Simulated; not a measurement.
# AcC (zincblende): a single-point run

Wanted: a converged single-point run for AcC (zincblende), and a check of what comes out. The structure is shown as the input types it.

Method: DFT PBE, spin-orbit coupling, plane waves, PAW.

2 further runs of the same task are left out: 1 that didn't finish, 1 set aside as unsound or not needed.

### 1 The system as given

The structure is cubic, space group F-43m (No. 216). Conventional cell: a = 5.999 Å, b = 5.999 Å, c = 5.999 Å, α = 90.00°, β = 90.00°, γ = 90.00°. Ac (site symmetry -43m) is surrounded by 4 C at 2.60 Å. C (site symmetry -43m) is surrounded by 4 Ac at 2.60 Å.

Coordinates:

```
Ac C
1.0
     0.00000    2.99935    2.99935
     2.99935    0.00000    2.99935
     2.99935    2.99935    0.00000
Ac C
1 1
Cartesian
  0.0000 0.0000 0.0000
  1.4997 1.4997 1.4997
```

### 2 Running it

Contents of input.yaml:

```yaml
crystal:
  lattices:
    - [0.0, 2.9993466854, 2.9993466854]
    - [2.9993466854, 0.0, 2.9993466854]
    - [2.9993466854, 2.9993466854, 0.0]
  atoms:
    - { symbol: Ac, position: [0.0, 0.0, 0.0] }
    - { symbol: C, position: [0.25, 0.25, 0.25] }
basis:
  ecutwfc: 600
  ecutrho_ratio: 5
kpoints:
  mp_grid: { grid: [10, 10, 10] }
hamiltonian:
  xc: pbe
scf:
  occupations: { method: gaussian, width: 0.05 }
  max_iter: 75
output:
  forces: true
  stress: true
magnetization:
  noncollinear: true
  spin_orbit: true
```

On the command line:

```bash
> dft run input.yaml --threads 4 --pin off --max-ram 6144MiB --backend cpu --events-out ev --progress --plain --runs-dir out
```

Log:

```text
Error: YAML parse error: error: line 2 column 3: unknown field `lattices`, expected one of checkpoint, saddle_side, structure_sha256, lattice, periodic, space_group, setting, atoms, reduce_to_primitive, conventional_axes, supercell, defects, symmetry, host
 --> <input>:2:3
  |
1 | crystal:
2 |   lattices:
  |   ^ unknown field `lattices`, expected one of checkpoint, saddle_side, structure_sha256, lattice, periodic, space_group, setting, atoms, reduce_to_primitive, conventional_axes, supercell, defects, symmetry, host
3 |     - [0.0, 2.9993466854, 2.9993466854]
4 |     - [2.9993466854, 0.0, 2.9993466854]
  |
```

It took 0.01 s on 4 threads of Arm Neoverse V1, shared host; peak memory 0.07 GiB.

### 3 Reading the log

Nothing was computed: the input was turned down at the start. It says: «line 2 column 3: unknown field `lattices`, expected one of checkpoint, saddle_side, structure_sha256, lattice, periodic, ...»

A key is misspelt, and the program accepts no key that it doesn't know.

The cure: correct the name of the key.

### 4 Again, with the input mended

Besides the cure, the input differs in scf.max_iter, output requests.

input.yaml: that of step 2 with these lines changed.

```diff
@@ -1,3 +1,3 @@
 crystal:
-  lattices:
+  lattice:
     - [0.0, 2.9993466854, 2.9993466854]
@@ -17,3 +17,2 @@
   occupations: { method: gaussian, width: 0.05 }
-  max_iter: 75
 output:
@@ -21,2 +20,5 @@
   stress: true
+  eigenvalues: true
+  populations: true
+  hubbard: { sites: [{ species: Ac, l: f }] }
 magnetization:
```

On the command line:

```bash
> dft run input.yaml --threads 4 --pin off --max-ram 6144MiB --backend cpu --events-out ev --progress --plain --runs-dir out
```

Excerpt of the output:

```text
[...]
Basis set: ecut = 600 eV, 1807 PW (Γ), exchange–correlation on 80×80×80 points (8 copies of the dense FFT grid, shifted against one another)
[...]
Magnetic group: BNS 216.75 (UNI 1577), of the structure as read, at distance tolerance 3.8e-5 Å
k-points: 47 of 1000 (time reversal used)
[...]
SCF iter   1: F=—  HF=-16290.494444 eV  |F-HF|=—  |Δ(HF+E_count)|=         —  Δρ=5.29e-2  dr2=3.16e0  dr2_m=0.00e0 (ungated)  ethr=3.10e-3  |M|=0.00e0 ∫|m|=0.00e0 μB  |m|>n=0.0e0 m-floor=0.0e0 τ_xc=0.0e0  β_m=0.30  ⟨swp⟩=9.1  Hψ=9686  notcnv=0  defer=34
preconditioner: auto → Kerker (q_TF=auto, 2.400 Å⁻¹)  [metal: Δε(μ)=0.022 eV  Ē_g=12.181 eV  σ=0.050 eV  W_gap=0.24  n_scr=14 (ndim 8)  ℏωp=18.2 eV  f_vac=0.000  D(μ)=2.36/eV (n_scr^D=14)]
[...]
SCF iter   2: F=—  HF=-16290.061315 eV  |F-HF|=—  |Δ(HF+E_count)|=   4.33e-1  Δρ=3.18e-2  dr2=1.25e0  dr2_m=0.00e0 (ungated)  ethr=3.10e-3  |M|=0.00e0 ∫|m|=0.00e0 μB  |m|>n=0.0e0 m-floor=0.0e0 τ_xc=0.0e0  β_m=0.52  ⟨swp⟩=2.6  Hψ=2656  notcnv=0  defer=153
[...]
SCF iter   8: F=—  HF=-16289.802173 eV  |F-HF|=—  |Δ(HF+E_count)|=   2.83e-6  Δρ=1.99e-5  dr2=4.14e-7  dr2_m=0.00e0 (ungated)  ethr=8.35e-9  |M|=0.00e0 ∫|m|=0.00e0 μB  |m|>n=0.0e0 m-floor=0.0e0 τ_xc=0.0e0  β_m=0.99  ⟨swp⟩=2.0  Hψ=1928  notcnv=0  defer=172
SCF iter   9: F=-16289.802174 eV  HF=-16289.802174 eV  |F-HF|=3.05e-8  |Δ(HF+E_count)|=   1.79e-7  Δρ=7.56e-6  dr2=4.96e-8  dr2_m=0.00e0 (ungated)  ethr=4.00e-10  |M|=0.00e0 ∫|m|=0.00e0 μB  |m|>n=0.0e0 m-floor=0.0e0 τ_xc=0.0e0  ⟨swp⟩=14.9  Hψ=10673  notcnv=0
[...]
SCF converged after 9 iterations
Magnetization: |M| = 0.0000 μB,  M = (+0.0000, +0.0000, +0.0000) μB
[...]
Free energy (F): -16289.802174 eV
[...]
E sigma→0 (E₀):  -16289.800799 eV
[...]
Fermi energy:    10.252868 eV
[...]
  P = ⅓ Tr σ = -0.0028 GPa (-0.028 kbar)
[...]
```

Run time: 14 s. Hardware: 4 threads of Arm Neoverse V1, shared host; peak memory 1 GiB.

### 5 Outcome

```
                           quantity                      value
                          first try                    refused
                              cause             a misspelt key
                         second try    converged, 9 SCF cycles
energy (zero set by the potentials)             -16289.8022 eV
                           pressure                   0.00 GPa
                    gap on the mesh  none (metal on this mesh)
                      largest force                 0.000 eV/Å
```

What this shows: The mended input goes through in 9 SCF cycles.
